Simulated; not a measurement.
# RePb2: a trial structure relaxed, part 2 of 2

Aim: relax a trial structure of RePb2 and see where it ends.

DFT PBE, scalar-relativistic, plane waves, PAW. The steps go on from the part before.

## Step 4: Relaxation on the finer mesh

The end of the coarse run is made exact in the group found at a tolerance of 0.06 Å and reduced to its primitive cell.

File input.yaml:

```yaml
crystal:
  lattice:
    - [0.0, 3.375083511, 3.375083511]
    - [3.375083511, 0.0, 3.375083511]
    - [3.375083511, 3.375083511, 0.0]
  atoms:
    - { symbol: Re, position: [0.0, 0.0, 0.0] }
    - { symbol: Pb, position: [0.25, 0.25, 0.25] }
    - { symbol: Pb, position: [0.75, 0.75, 0.75] }
basis:
  ecutwfc: 420
kpoints:
  mp_grid: { grid: [12, 12, 12] }
hamiltonian:
  xc: pbe
scf:
  occupations: { method: gaussian, width: 0.1 }
output:
  forces: true
  stress: true
  eigenvalues: true
  write_density: true
  write_potential: true
  elf: true
  volumetric_format: npy
relax:
  adjacent_minimum: "off"
  f_tol: 0.01
  max_steps: 80
  cell: { stress_tol: 0.05 }
```

The run is started by

```bash
> dft run input.yaml --threads 1 --pin off --max-ram 2048MiB --backend cpu --events-out ev --progress --plain --runs-dir out
```

What it wrote:

```text
Warning: RAYON_NUM_THREADS=1 ignored (pool sized by the plan → 1); use --threads N
Engine: dft, aarch64-unknown-linux-gnu
Pseudopotentials: kind: paw
Pseudopotential: Re, paw, valence charge 15, recommended cutoff 420 eV (normal), Re.paw
Pseudopotential: Pb, paw, valence charge 14, recommended cutoff 420 eV (normal), Pb.paw
Functional definition: PBE
  parameter kappa = 0.804
  parameter beta = 0.06672455060314922
  exchange = pbe_x(kappa = kappa, mu = beta*pi^2/3)
  correlation = pbe_c(beta = beta)
Crystal: 3 atoms, lattice volume = 76.892 Å³
Basis set: ecut = 420 eV, 1459 PW (Γ), exchange–correlation on 64×64×64 points (8 copies of the dense FFT grid, shifted against one another)
Bands: 26, of which v1, the nominal top of the filled ones, is band 22 counted from 1 (21 counted from 0)
Symmetry: 48 space group operations
Space group: Fm-3m (ITA 225), of the structure as read, at distance tolerance 4.3e-5 Å
k-points: 72 of 1728
Non-local potential: Re, projectors of the file, l = 0: 3, l = 1: 2, l = 2: 2, l = 3: 1
Non-local potential: Pb, projectors of the file, l = 0: 2, l = 1: 2, l = 2: 2, l = 3: 2
PAW form: soft (Blöchl's): semilocal exchange-correlation on the pseudo side does not see the compensation charge
PAW one-centre angular grid: Re, 590 points (default); XC on 64 Gauss nodes
PAW one-centre angular grid: Pb, 590 points (default); XC on 64 Gauss nodes
Initial density: superposition of atomic densities (neutral atoms: chi_scale 0, normalization atom), corrected by the library's trained network
Initial wavefunctions: pseudopotential atomic-orbital guess
Functional: x = pbe(κ = 0.804, μ = 0.2195149727645171), c = pbe(β = 0.06672455060314922)
SCF iter   1: F=—  HF=-34677.790940 eV  |F-HF|=—  |Δ(HF+E_count)|=         —  Δρ=6.06e-3  dr2=1.73e-2  ethr=1.77e-3  ⟨swp⟩=6.3  Hψ=7972  notcnv=0
preconditioner: auto → LDOS  [metal: Δε(μ)=0.013 eV  Ē_g=13.623 eV  σ=0.100 eV  W_gap=0.07  n_scr=14 (ndim 8)  ℏωp=25.1 eV  f_vac=0.035  D(μ)=2.74/eV (n_scr^D=14)  β→1.0]
SCF iter   2: F=—  HF=-34677.790583 eV  |F-HF|=—  |Δ(HF+E_count)|=   3.57e-4  Δρ=6.25e-4  dr2=1.70e-4  ethr=4.02e-5  ⟨swp⟩=2.0  Hψ=3011  notcnv=0  defer=1
SCF iter   3: F=—  HF=-34677.790715 eV  |F-HF|=—  |Δ(HF+E_count)|=   1.33e-4  Δρ=2.06e-4  dr2=5.24e-5  ethr=3.97e-7  ⟨swp⟩=2.0  Hψ=3424  notcnv=0  defer=1
SCF iter   4: F=—  HF=-34677.790711 eV  |F-HF|=—  |Δ(HF+E_count)|=   4.72e-6  Δρ=7.19e-5  dr2=4.32e-6  ethr=1.22e-7  ⟨swp⟩=2.0  Hψ=2126  notcnv=0  defer=1
SCF iter   5: F=—  HF=-34677.790710 eV  |F-HF|=—  |Δ(HF+E_count)|=   5.64e-7  Δρ=1.76e-5  dr2=2.67e-7  ethr=1.00e-8  ⟨swp⟩=2.0  Hψ=2103  notcnv=0  defer=1
SCF iter   6: F=-34677.790710 eV  HF=-34677.790710 eV  |F-HF|=3.70e-9  |Δ(HF+E_count)|=   3.65e-8  Δρ=2.47e-6  dr2=5.07e-9  ethr=2.33e-10  ⟨swp⟩=10.9  Hψ=13277  notcnv=0
SCF 1 converged in 6 iterations: F = -34677.790710 eV  dr2 = 5.07e-9
relax step   1: F+E_penalty+E_count = -34677.79070994 eV  Δ(F+E_penalty+E_count) = +0.000e0 eV  max|allowed force component| = 2.159e-17 eV/Å  Δτ_max = 0.0000 Å  P = -0.705 GPa  Ω = 76.892 Å³  (6 SCF iters, dr2 threshold 1.00e-7 eV, accepted)
Crystal: 3 atoms, lattice volume = 75.512 Å³
Initial density: handed on by an earlier stage of this run
Initial wavefunctions: those handed on with the density
iter 1 solved again at ethr=1.88e-5 eV; its pass at ethr=3.10e-3 eV (dr2=8.09e-3 eV) is discarded
SCF iter   1: F=—  HF=-34677.792055 eV  |F-HF|=—  |Δ(HF+E_count)|=         —  Δρ=2.08e-3  dr2=8.98e-3  ethr=1.88e-5  ⟨swp⟩=2.0  Hψ=10405  notcnv=0
preconditioner: auto → LDOS  [metal: Δε(μ)=0.013 eV  Ē_g=13.705 eV  σ=0.100 eV  W_gap=0.07  n_scr=14 (ndim 8)  ℏωp=25.3 eV  f_vac=0.035  D(μ)=2.70/eV (n_scr^D=14)  β→1.0]
SCF iter   2: F=—  HF=-34677.790575 eV  |F-HF|=—  |Δ(HF+E_count)|=   1.48e-3  Δρ=4.72e-4  dr2=2.20e-4  ethr=1.88e-5  ⟨swp⟩=2.0  Hψ=2283  notcnv=0
SCF iter   3: F=—  HF=-34677.790575 eV  |F-HF|=—  |Δ(HF+E_count)|=   1.03e-7  Δρ=1.28e-4  dr2=1.82e-5  ethr=5.11e-7  ⟨swp⟩=3.0  Hψ=3539  notcnv=0
SCF iter   4: F=—  HF=-34677.790572 eV  |F-HF|=—  |Δ(HF+E_count)|=   3.24e-6  Δρ=1.96e-5  dr2=5.50e-7  ethr=4.24e-8  ⟨swp⟩=3.0  Hψ=3389  notcnv=0
SCF iter   5: F=-34677.790572 eV  HF=-34677.790572 eV  |F-HF|=5.83e-9  |Δ(HF+E_count)|=   8.29e-9  Δρ=4.91e-6  dr2=1.37e-8  ethr=6.98e-10  ⟨swp⟩=11.3  Hψ=13742  notcnv=0
SCF 2 converged in 5 iterations: F = -34677.790572 eV  dr2 = 1.37e-8
relax step   2: F+E_penalty+E_count = -34677.79057185 eV  Δ(F+E_penalty+E_count) = +1.381e-4 eV  max|allowed force component| = 1.943e-16 eV/Å  Δτ_max = 0.0000 Å  P = +0.845 GPa  Ω = 75.512 Å³  energy of the carried Pulay correction = +3.435e-4 eV  (5 SCF iters, dr2 threshold 3.00e-7 eV, rejected (line search))
Crystal: 3 atoms, lattice volume = 76.258 Å³
iter 1 solved again at ethr=6.18e-6 eV; its pass at ethr=3.10e-3 eV (dr2=2.66e-3 eV) is discarded
SCF iter   1: F=—  HF=-34677.792753 eV  |F-HF|=—  |Δ(HF+E_count)|=         —  Δρ=1.14e-3  dr2=2.75e-3  ethr=6.18e-6  ⟨swp⟩=2.5  Hψ=10234  notcnv=0
preconditioner: auto → LDOS  [metal: Δε(μ)=0.014 eV  Ē_g=13.698 eV  σ=0.100 eV  W_gap=0.08  n_scr=14 (ndim 8)  ℏωp=25.2 eV  f_vac=0.038  D(μ)=2.77/eV (n_scr^D=14)  β→1.0]
SCF iter   2: F=—  HF=-34677.792303 eV  |F-HF|=—  |Δ(HF+E_count)|=   4.50e-4  Δρ=2.72e-4  dr2=8.07e-5  ethr=6.18e-6  ⟨swp⟩=2.0  Hψ=2276  notcnv=0
SCF iter   3: F=—  HF=-34677.792302 eV  |F-HF|=—  |Δ(HF+E_count)|=   8.52e-7  Δρ=8.19e-5  dr2=7.35e-6  ethr=1.88e-7  ⟨swp⟩=2.1  Hψ=3169  notcnv=0
SCF iter   4: F=—  HF=-34677.792301 eV  |F-HF|=—  |Δ(HF+E_count)|=   6.69e-7  Δρ=1.43e-5  dr2=3.00e-7  ethr=1.71e-8  ⟨swp⟩=3.0  Hψ=3381  notcnv=0
SCF iter   5: F=—  HF=-34677.792300 eV  |F-HF|=—  |Δ(HF+E_count)|=   8.62e-7  Δρ=3.19e-6  dr2=5.42e-9  ethr=6.97e-10  ⟨swp⟩=2.0  Hψ=2243  notcnv=0
SCF iter   6: F=—  HF=-34677.792300 eV  |F-HF|=—  |Δ(HF+E_count)|=  2.91e-11  Δρ=5.67e-7  dr2=2.00e-10  ethr=1.26e-11  ⟨swp⟩=2.0  Hψ=3232  notcnv=0
SCF iter   7: F=-34677.792300 eV  HF=-34677.792300 eV  |F-HF|=1.46e-11  |Δ(HF+E_count)|=  1.38e-10  Δρ=8.21e-8  dr2=3.08e-12  ethr=1.00e-12  ⟨swp⟩=7.8  Hψ=10343  notcnv=0
SCF 3 converged in 7 iterations: F = -34677.792300 eV  dr2 = 3.08e-12
relax step   3: F+E_penalty+E_count = -34677.79230043 eV  Δ(F+E_penalty+E_count) = -1.590e-3 eV  max|allowed force component| = 1.542e-16 eV/Å  Δτ_max = 0.0000 Å  P = -0.014 GPa  Ω = 76.258 Å³  energy of the carried Pulay correction = +1.570e-4 eV  (7 SCF iters, accepted)
Initial wavefunctions: pseudopotential atomic-orbital guess (no wavefunctions were taken with the density)
iter 1 solved again at ethr=3.83e-8 eV; its pass at ethr=3.10e-3 eV (dr2=1.65e-5 eV) is discarded
SCF iter   1: F=—  HF=-34677.792150 eV  |F-HF|=—  |Δ(HF+E_count)|=         —  Δρ=1.59e-5  dr2=3.15e-8  ethr=3.83e-8  ⟨swp⟩=3.9  Hψ=13874  notcnv=0
preconditioner: auto → LDOS  [metal: Δε(μ)=0.006 eV  Ē_g=13.685 eV  σ=0.100 eV  W_gap=0.03  n_scr=14 (ndim 8)  ℏωp=25.2 eV  f_vac=0.037  D(μ)=2.75/eV (n_scr^D=14)  β→1.0]
SCF iter   2: F=—  HF=-34677.792153 eV  |F-HF|=—  |Δ(HF+E_count)|=   3.51e-6  Δρ=3.36e-6  dr2=5.61e-9  ethr=7.32e-11  ⟨swp⟩=2.8  Hψ=3533  notcnv=0
SCF iter   3: F=—  HF=-34677.792153 eV  |F-HF|=—  |Δ(HF+E_count)|=   2.39e-9  Δρ=7.67e-7  dr2=3.12e-10  ethr=1.30e-11  ⟨swp⟩=2.0  Hψ=3408  notcnv=0
SCF iter   4: F=-34677.792153 eV  HF=-34677.792153 eV  |F-HF|=7.28e-12  |Δ(HF+E_count)|=  1.16e-10  Δρ=9.41e-8  dr2=5.67e-12  ethr=1.00e-12  ⟨swp⟩=6.9  Hψ=11041  notcnv=0
SCF 4 converged in 4 iterations: F = -34677.792153 eV  dr2 = 5.67e-12
relax step   4: F+E_penalty+E_count = -34677.79215341 eV  Δ(F+E_penalty+E_count) = +1.470e-4 eV  max|allowed force component| = 1.295e-16 eV/Å  Δτ_max = 0.0000 Å  P = -0.014 GPa  Ω = 76.258 Å³  stress off target by 1.42e-2 GPa  SCF on the basis re-selected at this cell (its energy is not comparable with the rows above)  (4 SCF iters)
basis re-selected at this cell: Δ(F+E_penalty+E_count) = +1.470e-4 eV, ΔP = -0.000 GPa vs the last step (what re-selecting the basis moved, of the pressure what is left beyond the Pulay correction that the steps carried, after the strain that the cell walked since its last selection, with what the two solves' SCF thresholds leave and, on support functions, any second-order correction that the steps lacked; it is no measure of the basis error at this ecutwfc). This SCF's stress stands 1.42e-2 GPa from its target on what of the cell is left free (relax.cell.stress_tol is 5.00e-2 GPa) and its largest allowed force component is 1.30e-16 eV/Å (relax.f_tol is 1.00e-2 eV/Å): within both
SCF converged after 4 iterations
Free energy (F): -34677.792153 eV
Harris-Foulkes:  -34677.792153 eV  (|F-HF|=7.28e-12)
Internal energy: -34677.778388 eV  (E = F + TS)
E sigma→0 (E₀):  -34677.785270 eV
Entropy (-TS):   -0.013766 eV (-4.589 meV/atom)
Fermi energy:    12.882968 eV
--- Per-component energies (eV) ---
  E_band       = -237.710456
  E_kinetic    = 1120.433285
  E_local      = -3338.017105  (includes V_loc(G=0)·N_el)
  E_nonlocal   = 755.381469
  E_hartree    = 1307.519207
  E_xc         = -840.539748
  E_vxc        = -563.467535  (∫ρ·V_xc dr)
  E_paw        = -29479.540266  (= ΣΔE_a)
  E_vpaw       = -827.078856  (= ΣTr[D̂ρ^β])
  E_aug_tail   = 0.000013  (compensation charges beyond the density's cutoff)
  E_ewald      = -4203.015243
  E_smearing   = -0.013766  (= −TS)
  E_closure    = 0.000000  (closes the sum)
  Σ components = -34677.792153   (vs F -34677.792153, Δ=0.00e0)
--- Forces (eV/Å), atoms counted from 1 ---
  atom   1  Re    -0.00000000     0.00000000     0.00000000
  atom   2  Pb    -0.00000000    -0.00000000    -0.00000000
  atom   3  Pb     0.00000000     0.00000000     0.00000000
  max |Σ_I F_I| component: 5.55e-17 eV/Å
--- Stress (GPa, compression-positive) ---
       -0.014182       0.000000       0.000000
        0.000000      -0.014182       0.000000
        0.000000       0.000000      -0.014182
  P = ⅓ Tr σ = -0.0142 GPa (-0.142 kbar)
--- Band table (eV; the first three rows and the last of 72) ---
  k-point 0: bands = ["-66.1552", "-28.1083", "-28.1083", "-28.1083", "-4.0585", "-4.0585", "-3.8986", "-3.8986", "-3.8986", "-3.6644", "-3.6644", "-3.6644", "-3.4708", "-3.4708", "1.4357", "7.8409", "9.8017", "9.8017", "9.8017", "12.4722", "12.4722", "16.4176", "16.4176", "16.4176", "17.5817", "17.5817"]
  k-point 1: bands = ["-66.1552", "-28.1084", "-28.1083", "-28.1083", "-4.0489", "-4.0489", "-3.8983", "-3.8945", "-3.8945", "-3.6682", "-3.6682", "-3.6664", "-3.4816", "-3.4816", "1.5101", "7.4587", "9.8492", "9.8492", "10.2429", "12.4214", "12.4214", "15.4006", "16.1835", "16.1835", "17.0442", "17.4380"]
  k-point 2: bands = ["-66.1552", "-28.1088", "-28.1084", "-28.1084", "-4.0207", "-4.0207", "-3.8955", "-3.8826", "-3.8826", "-3.6792", "-3.6792", "-3.6741", "-3.5129", "-3.5129", "1.7305", "6.7436", "9.9828", "9.9828", "11.1113", "12.3023", "12.3023", "13.9886", "15.6099", "15.6099", "16.4044", "17.4665"]
  k-point 71: bands = ["-66.1551", "-28.1095", "-28.1095", "-28.1086", "-3.9297", "-3.9297", "-3.8856", "-3.8468", "-3.7725", "-3.7725", "-3.7289", "-3.6975", "-3.6233", "-3.6233", "4.4368", "4.4368", "8.1841", "9.0899", "11.6972", "11.6972", "12.1024", "12.4538", "13.4064", "16.1840", "16.1840", "18.6277"]
--- Relaxed structure (3 steps of the walk, 2 accepted, 1 SCFs on fresh bases) ---
  F+E_penalty+E_count = -34677.79215341 eV   max|allowed force component| = 1.295e-16 eV/Å   (the final SCF, on the basis selected at the relaxed cell)
  cell:  # Å, volume = 76.2584 Å³
    - [-3.566760423026913e-34, 3.365781933858597, 3.365781933858597]
    - [3.365781933858597, -4.076297626316472e-34, 3.365781933858597]
    - [3.365781933858597, 3.365781933858597, -3.057223219737354e-34]
  atoms:
    - { symbol: Re, position: [2.957180368679112e-35, -3.5714020867967155e-35, -5.939127742121029e-35] }
    - { symbol: Pb, position: [0.25, 0.25, 0.25] }
    - { symbol: Pb, position: [0.75, 0.75, 0.75] }
```

It took 37 s on 1 thread of Arm Neoverse V1, shared host; peak memory 0.43 GiB.

The steps of the relaxation:

```csv
step,E - E(step 1) (eV/cell),largest force component (eV/Å),pressure (GPa),volume (Å³)
1,0.0000,0.0000,-0.70,76.89
2,0.0001,0.0000,0.84,75.51
3,-0.0016,0.0000,-0.01,76.26
4,-0.0014,0.0000,-0.01,76.26
```

Step 1 is the start. Step 4 repeats the geometry before it on a plane-wave basis chosen anew for that cell, so its energy need not be comparable with the rows above. Step 2 was tried and not accepted.

Lengths and angles in the start's conventional setting:

|  | before | after | change |
| --- | --- | --- | --- |
| a (Å) | 6.750 | 6.732 | -0.3 % |
| b (Å) | 6.750 | 6.732 | -0.3 % |
| c (Å) | 6.750 | 6.732 | -0.3 % |
| volume (Å³/atom) | 25.63 | 25.42 | -0.8 % |
| shortest distance (Å) | 2.923 | 2.915 | -0.3 % |
| space group (0.01 Å) | Fm-3m | Fm-3m | same |

Forces and stress were held to the start's 48 operations: a distortion of lower symmetry was not tested.

The maps below are laid out on this run's own conventional cell (a, b, c = 6.732, 6.732, 6.732 Å).

Density in a lattice plane of the grid's cell (edges 6.73 and 6.73 Å, at 0.250 of the third edge), which holds Pb.

Values in e/Å³, 12 rows by 12 columns:
```
0.12 0.15 0.29 0.43 0.29 0.15 0.12 0.15 0.29 0.43 0.29 0.15
0.14 0.29 1.58 3.63 1.58 0.29 0.14 0.29 1.58 3.63 1.58 0.29
0.15 0.43 3.63 9.36 3.63 0.43 0.15 0.43 3.63 9.36 3.63 0.43
0.14 0.29 1.58 3.63 1.58 0.29 0.14 0.29 1.58 3.63 1.58 0.29
0.12 0.15 0.29 0.43 0.29 0.15 0.12 0.15 0.29 0.43 0.29 0.15
0.12 0.12 0.14 0.15 0.14 0.12 0.12 0.12 0.14 0.15 0.14 0.12
0.12 0.15 0.29 0.43 0.29 0.15 0.12 0.15 0.29 0.43 0.29 0.15
0.14 0.29 1.58 3.63 1.58 0.29 0.14 0.29 1.58 3.63 1.58 0.29
0.15 0.43 3.63 9.36 3.63 0.43 0.15 0.43 3.63 9.36 3.63 0.43
0.14 0.29 1.58 3.63 1.58 0.29 0.14 0.29 1.58 3.63 1.58 0.29
0.12 0.15 0.29 0.43 0.29 0.15 0.12 0.15 0.29 0.43 0.29 0.15
0.12 0.12 0.14 0.15 0.14 0.12 0.12 0.12 0.14 0.15 0.14 0.12
```
Columns run along the first of these edges and rows up along the second, over one cell in 12 and 12 even steps from the bottom left corner. Atoms in the plane (fractional): Pb at (0.25, 0.25), Pb at (0.75, 0.75), Pb at (0.25, 0.75), Pb at (0.75, 0.25).

ELF in the same plane.

Ten even steps from ' ' (0.00) to '@' (0.37):
```
################################################
####%%%%%%@@@@@@%%%%%%######%%%%%%@@@@@@%%%%%%##
**##%%@@@@%%##%%@@@@%%##**##%%@@@@%%##%%@@@@%%##
**##%%@@**..  ..**@@%%##**##%%@@**..  ..**@@%%##
++##%%@@==      ==@@%%##++##%%@@==      ==@@%%##
**##%%@@**..  ..**@@%%##**##%%@@**..  ..**@@%%##
**##%%@@@@%%##%%@@@@%%##**##%%@@@@%%##%%@@@@%%##
####%%%%%%@@@@@@%%%%%%######%%%%%%@@@@@@%%%%%%##
################################################
######******++******##########******++******####
################################################
####%%%%%%@@@@@@%%%%%%######%%%%%%@@@@@@%%%%%%##
**##%%@@@@%%##%%@@@@%%##**##%%@@@@%%##%%@@@@%%##
**##%%@@**..  ..**@@%%##**##%%@@**..  ..**@@%%##
++##%%@@==      ==@@%%##++##%%@@==      ==@@%%##
**##%%@@**..  ..**@@%%##**##%%@@**..  ..**@@%%##
**##%%@@@@%%##%%@@@@%%##**##%%@@@@%%##%%@@@@%%##
####%%%%%%@@@@@@%%%%%%######%%%%%%@@@@@@%%%%%%##
################################################
######******++******##########******++******####
```
Columns run along the first of these edges and rows up along the second, over one cell in 24 and 20 even steps from the bottom left corner. Atoms in the plane (fractional): Pb at (0.25, 0.25), Pb at (0.75, 0.75), Pb at (0.25, 0.75), Pb at (0.75, 0.25).

Both are smooth fields of the valence electrons: close to the nuclei they are not physical.

## Step 5: Changing settings: pseudopotentials.kind nc, pseudopotentials.accuracy standard, preconditioner kerker_dos, ecutwfc left out

Edit input.yaml of step 4 so:

```diff
@@ -9,4 +9,2 @@
     - { symbol: Pb, position: [0.75, 0.75, 0.75] }
-basis:
-  ecutwfc: 420
 kpoints:
@@ -15,12 +13,10 @@
   xc: pbe
+  pseudopotentials: { kind: nc, accuracy: standard }
 scf:
   occupations: { method: gaussian, width: 0.1 }
+  mixing: { preconditioner: kerker_dos }
 output:
   forces: true
+  eigenvalues: true
   stress: true
-  eigenvalues: true
-  write_density: true
-  write_potential: true
-  elf: true
-  volumetric_format: npy
 relax:
```

The run is started by

```bash
> dft run input.yaml --threads 1 --pin off --max-ram 2048MiB --backend cpu --events-out ev --progress --plain --runs-dir out
```

What it wrote (excerpt; [...] marks lines left out):

```text
Warning: RAYON_NUM_THREADS=1 ignored (pool sized by the plan → 1); use --threads N
[...]
Pseudopotentials: kind: nc
Pseudopotential: Re, nc, valence charge 15, recommended cutoff 979.609905 eV (normal), Re.nc.paw (PseudoDojo's, or run here from an input of PseudoDojo's; its table is named by hamiltonian.pseudopotentials.accuracy)
Pseudopotential: Pb, nc, valence charge 14, recommended cutoff 850 eV (normal), Pb.nc.paw (PseudoDojo's, or run here from an input of PseudoDojo's; its table is named by hamiltonian.pseudopotentials.accuracy)
[... 1 set-up line as earlier in the session ...]
[...]
Crystal: 3 atoms, lattice volume = 76.892 Å³
Basis set: ecut = 979.609905 eV, 5329 PW (Γ), exchange–correlation on 100×100×100 points (8 copies of the dense FFT grid, shifted against one another)
Bands: 26, of which v1, the nominal top of the filled ones, is band 22 counted from 1 (21 counted from 0)
[... 1 set-up line as earlier in the session ...]
[...]
  atom   3  Pb     0.00000000     0.00000000     0.00000000
[...]
--- Stress (GPa, compression-positive) ---
       -0.018412       0.000000       0.000000
        0.000000      -0.018412       0.000000
        0.000000       0.000000      -0.018412
  P = ⅓ Tr σ = -0.0184 GPa (-0.184 kbar)
--- Band table (eV; the first three rows and the last of 72) ---
[... band rows left out ...]
[...]
--- Relaxed structure (3 steps of the walk, 2 accepted, 1 SCFs on fresh bases) ---
  F+E_penalty+E_count = -6161.99752671 eV   max|allowed force component| = 1.141e-16 eV/Å   (the final SCF, on the basis selected at the relaxed cell)
  cell:  # Å, volume = 76.1600 Å³
    - [-5.09537203289559e-35, 3.364333764272407, 3.364333764272407]
    - [3.364333764272407, -1.4012273090462873e-34, 3.364333764272407]
    - [3.364333764272407, 3.364333764272407, -1.146458707401508e-34]
  atoms:
    - { symbol: Re, position: [-2.444503370089014e-35, 4.6314298906448416e-36, 5.820246119259555e-36] }
    - { symbol: Pb, position: [0.25, 0.25, 0.25] }
    - { symbol: Pb, position: [0.7500000000000001, 0.7500000000000001, 0.7500000000000001] }
```

It took 100 s on 1 thread of Arm Neoverse V1, shared host; peak memory 0.61 GiB.

```
    run     ending   energy change  pressure (GPa)  gap (eV)  force (eV/Å)  cycles   time
 step 4  converged               -             0.0      0.00          0.00       -   37 s
variant  converged  not comparable             0.0      0.00          0.00       -  100 s
```

After a change of potentials the difference of the totals has no physical meaning; the final volume goes from 76.26 to 76.16 Å³. The cutoff changed too.

## Step 6: Outcome

The summary covers parts 1 to 2. Changes of volume or cell count from the first structure of part 1.

```
                              quantity                                                                      value
symmetry at the end (tolerance 0.05 Å)                                                space group Fm-3m (No. 225)
                     conventional cell  a = 6.732 Å, b = 6.732 Å, c = 6.732 Å, α = 90.00°, β = 90.00°, γ = 90.00°
                                volume                                                              25.42 Å³/atom
              energy over the elements                                                              +1.04 eV/atom
                       gap on the mesh                                                               none (metal)
```

In words: The space group Fm-3m (No. 225) is kept, and the volume per atom shrinks by 27.1 % from the first guess. With a positive formation energy it can't be a ground state. No finished test with a distortion of lower symmetry is shown, so the end may be a saddle point. Spin-orbit coupling is left out for Pb, Re.
